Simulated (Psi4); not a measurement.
# SiF4 (silicon tetrafluoride): MP3/6-311+G(d,p)

What is the vertical electron affinity of SiF4 (silicon tetrafluoride) at MP3/6-311+G**? 

Program for the calculation: Psi4 1.11.

1 further run of the same task is left out (set aside as unsound or not needed).

**1. The molecule**

SiF4 has 5 atoms, charge 0, and is taken as a singlet. SMILES: `F[Si](F)(F)F`. The coordinates come from a PBE0-D4/def2-TZVP relaxation.

Bond lengths: F1–Si2 1.562 Å, Si2–F3 1.562 Å, Si2–F4 1.562 Å, Si2–F5 1.562 Å. Angles: F1–Si2–F3 109.5°, F1–Si2–F4 109.5°, F1–Si2–F5 109.5°, F3–Si2–F4 109.5°, F3–Si2–F5 109.5°, F4–Si2–F5 109.5°.

**2. The energy at MP3/6-311+G(d,p)**

File f4si.xyz:

```xyz
5
F4Si
F      0.143200    -0.791930     1.338460
Si     0.000000     0.000000     0.000000
F     -1.047100     1.144420     0.181750
F     -0.477230    -0.967810    -1.129040
F      1.381130     0.615320    -0.391170
```

File f4si_ase.py:

```python
import numpy as np
from ase.calculators.psi4 import Psi4
from ase.io import read

mol = read('f4si.xyz')
calc = Psi4(atoms=mol, method='mp3', basis='6-311+G**', memory='1600MB', num_threads=1, charge=0, multiplicity=1, label='psi4-calc')
calc.psi4.set_options({'puream': True, 'e_convergence': 1e-09, 'd_convergence': 1e-08, 'scf_type': 'pk', 'num_frozen_docc': 9, 'mp_type': 'conv'})
mol.calc = calc

print(f'energy: {mol.get_potential_energy():.6f} eV')
```

The run is started by

```bash
$ python f4si_ase.py
```

psi4-calc.dat:

```text
[...]
  Running in c1 symmetry.
[...]
  Nuclear repulsion =  271.610939525492370
[...]
  Multiplicity = 1
[...]
  Nalpha       = 25
  Nbeta        = 25
[...]
    Number of basis functions: 118
[...]
   @RHF iter   1:  -686.97185643004104   -9.34159e-01   4.98069e-03 ADIIS/DIIS
[...]
   @RHF iter   9:  -687.07567747569783   -8.64020e-12   5.14047e-09 DIIS
[...]
    Orbital Energies [Eh]
    ---------------------
    Doubly Occupied:
       1A    -68.964522     2A    -26.349483     3A    -26.349483
       4A    -26.349483     5A    -26.349463     6A     -6.298836
       7A     -4.408669     8A     -4.408669     9A     -4.408669
      10A     -1.686394    11A     -1.648387    12A     -1.648385
      13A     -1.648385    14A     -0.870128    15A     -0.792166
      16A     -0.792163    17A     -0.792163    18A     -0.738866
      19A     -0.738863    20A     -0.719935    21A     -0.719935
      22A     -0.719935    23A     -0.685315    24A     -0.685315
      25A     -0.685315
[...]
  @RHF Final Energy:  -687.07567747569783
   => Energetics <=
    Nuclear Repulsion Energy =            271.6109395254923697
    One-Electron Energy =               -1498.4553786739493262
    Two-Electron Energy =                 539.7687616727591831
    Total Energy =                       -687.0756774756978302
[...]
 Multipole Moments:
 ------------------------------------------------------------------------------------
     Multipole            Electronic (a.u.)      Nuclear  (a.u.)        Total (a.u.)
 ------------------------------------------------------------------------------------
 L = 1.  Multiply by 2.5417464519 to convert [e a0] to [Debye]
 Dipole X            :         -0.0000015            0.0000000           -0.0000015
 Dipole Y            :         -0.0000039            0.0000000           -0.0000039
 Dipole Z            :          0.0000009           -0.0000000            0.0000009
 Magnitude           :                                                    0.0000043
[...]
	SCS-MP2 Total Energy (a.u.)        :  -687.95298466818588
	SOS-MP2 Total Energy (a.u.)        :  -687.93483370455840
[...]
	SOS-PI-MP2 Total Energy (a.u.)     :  -688.00092264524005
[...]
	MP2 Total Energy (a.u.)            :  -687.98928659544083
[...]
	SCS-MP3 Total Energy (a.u.)        :  -687.94827341802534
[...]
	MP3 Total Energy (a.u.)            :  -687.97044159479867
[...]
```

The script printed:

```text
energy: -18720.629260 eV
```

Run time: 18 s. Hardware: 1 thread of Intel Xeon 6975P-C (Granite Rapids), shared host; peak memory 1.4 GiB.

**3. The doublet anion, same level**

File calc.dat:

```
memory 1.6 GB

molecule {
  -1 2
  F      0.143200    -0.791930     1.338460
  Si     0.000000     0.000000     0.000000
  F     -1.047100     1.144420     0.181750
  F     -0.477230    -0.967810    -1.129040
  F      1.381130     0.615320    -0.391170
  units angstrom
  symmetry c1
}

set {
  basis 6-311+G**
  reference uhf
  puream true
  e_convergence 1e-09
  d_convergence 1e-08
  scf_type pk
  num_frozen_docc 9
  maxiter 100
  mp_type conv
}

e, wfn = energy("mp3", return_wfn=True)
print_variables()
```

The run is started by

```bash
$ psi4 -i calc.dat -o calc.out -n 1
```

calc.out:

```text
[...]
  Running in c1 symmetry.
[...]
  Nuclear repulsion =  271.610939525492370
[...]
  Multiplicity = 2
[...]
  Nalpha       = 26
  Nbeta        = 25
[...]
    Number of basis functions: 118
[...]
   @UHF iter   1:  -686.86926414235722   -8.31567e-01   5.29591e-03 DIIS/ADIIS
[...]
   @UHF iter  12:  -687.02148797873076   -2.04636e-12   4.06397e-09 DIIS
[...]
   @S^2 Observed:                7.505616670E-01
[...]
    Orbital Energies [Eh]
    ---------------------
    Alpha Occupied:
       1A    -68.786588     2A    -26.175505     3A    -26.175505
       4A    -26.175505     5A    -26.175485     6A     -6.120950
       7A     -4.230369     8A     -4.230369     9A     -4.230369
      10A     -1.514105    11A     -1.476771    12A     -1.476769
      13A     -1.476768    14A     -0.697583    15A     -0.619204
      16A     -0.619201    17A     -0.619201    18A     -0.564611
      19A     -0.564608    20A     -0.547622    21A     -0.547622
      22A     -0.547622    23A     -0.510933    24A     -0.510932
      25A     -0.510932    26A      0.053253
    Alpha Virtual:
[...]
  @UHF Final Energy:  -687.02148797873076
   => Energetics <=
    Nuclear Repulsion Energy =            271.6109395254923697
    One-Electron Energy =               -1507.1265180672064616
    Two-Electron Energy =                 548.4940905629833878
    Total Energy =                       -687.0214879787307609
  UHF NO Occupations:
  HONO-2 :   24  A 1.9999267
  HONO-1 :   25  A 1.9999267
[...]
 Multipole Moments:
 ------------------------------------------------------------------------------------
     Multipole            Electronic (a.u.)      Nuclear  (a.u.)        Total (a.u.)
 ------------------------------------------------------------------------------------
 L = 1.  Multiply by 2.5417464519 to convert [e a0] to [Debye]
 Dipole X            :         -0.0000088            0.0000000           -0.0000088
 Dipole Y            :         -0.0000230            0.0000000           -0.0000230
 Dipole Z            :          0.0000057           -0.0000000            0.0000057
 Magnitude           :                                                    0.0000253
[...]
	SCS-MP2 Total Energy (a.u.)        :  -687.90776282141542
	SOS-MP2 Total Energy (a.u.)        :  -687.88812659104144
[...]
	SOS-PI-MP2 Total Energy (a.u.)     :  -687.95479109968073
[...]
	MP2 Total Energy (a.u.)            :  -687.94703528216326
[...]
	SCS-MP3 Total Energy (a.u.)        :  -687.90281783901560
[...]
	MP3 Total Energy (a.u.)            :  -687.92725535256386
[...]
```

Wall time 36 s (1 thread of Intel Xeon 6975P-C (Granite Rapids), shared host); peak memory 1.4 GiB.

**4. Results**

Level: MP3/6-311+G**, 9 core orbitals frozen.

```
                                                                 quantity          value
                                               singlet SiF4: total energy  -687.97044 Eh
                        singlet SiF4: HOMO energy (Hartree–Fock orbitals)      -18.65 eV
                        singlet SiF4: LUMO energy (Hartree–Fock orbitals)        1.50 eV
                      singlet SiF4: HOMO–LUMO gap (Hartree–Fock orbitals)       20.15 eV
                singlet SiF4: correlation energy (9 core orbitals frozen)     -894.8 mEh
                                              doublet anion: total energy  -687.92726 Eh
doublet anion: HOMO energy (Hartree–Fock orbitals) (highest over α and β)        1.45 eV
 doublet anion: LUMO energy (Hartree–Fock orbitals) (lowest over α and β)        4.81 eV
               doublet anion: correlation energy (9 core orbitals frozen)     -905.8 mEh
                         doublet anion: ⟨S²⟩ of the reference determinant          0.751
                        vertical electron affinity (to the doublet anion)      -1.175 eV
```

What this shows: The anion lies 1.18 eV (27 kcal/mol) above the neutral: the electron isn't bound at this level, and such a value depends on the basis. The HOMO (doublet anion) lies at positive energy, 1.45 eV: the electron is unbound at this level or held by a compact basis; values depend on the basis.
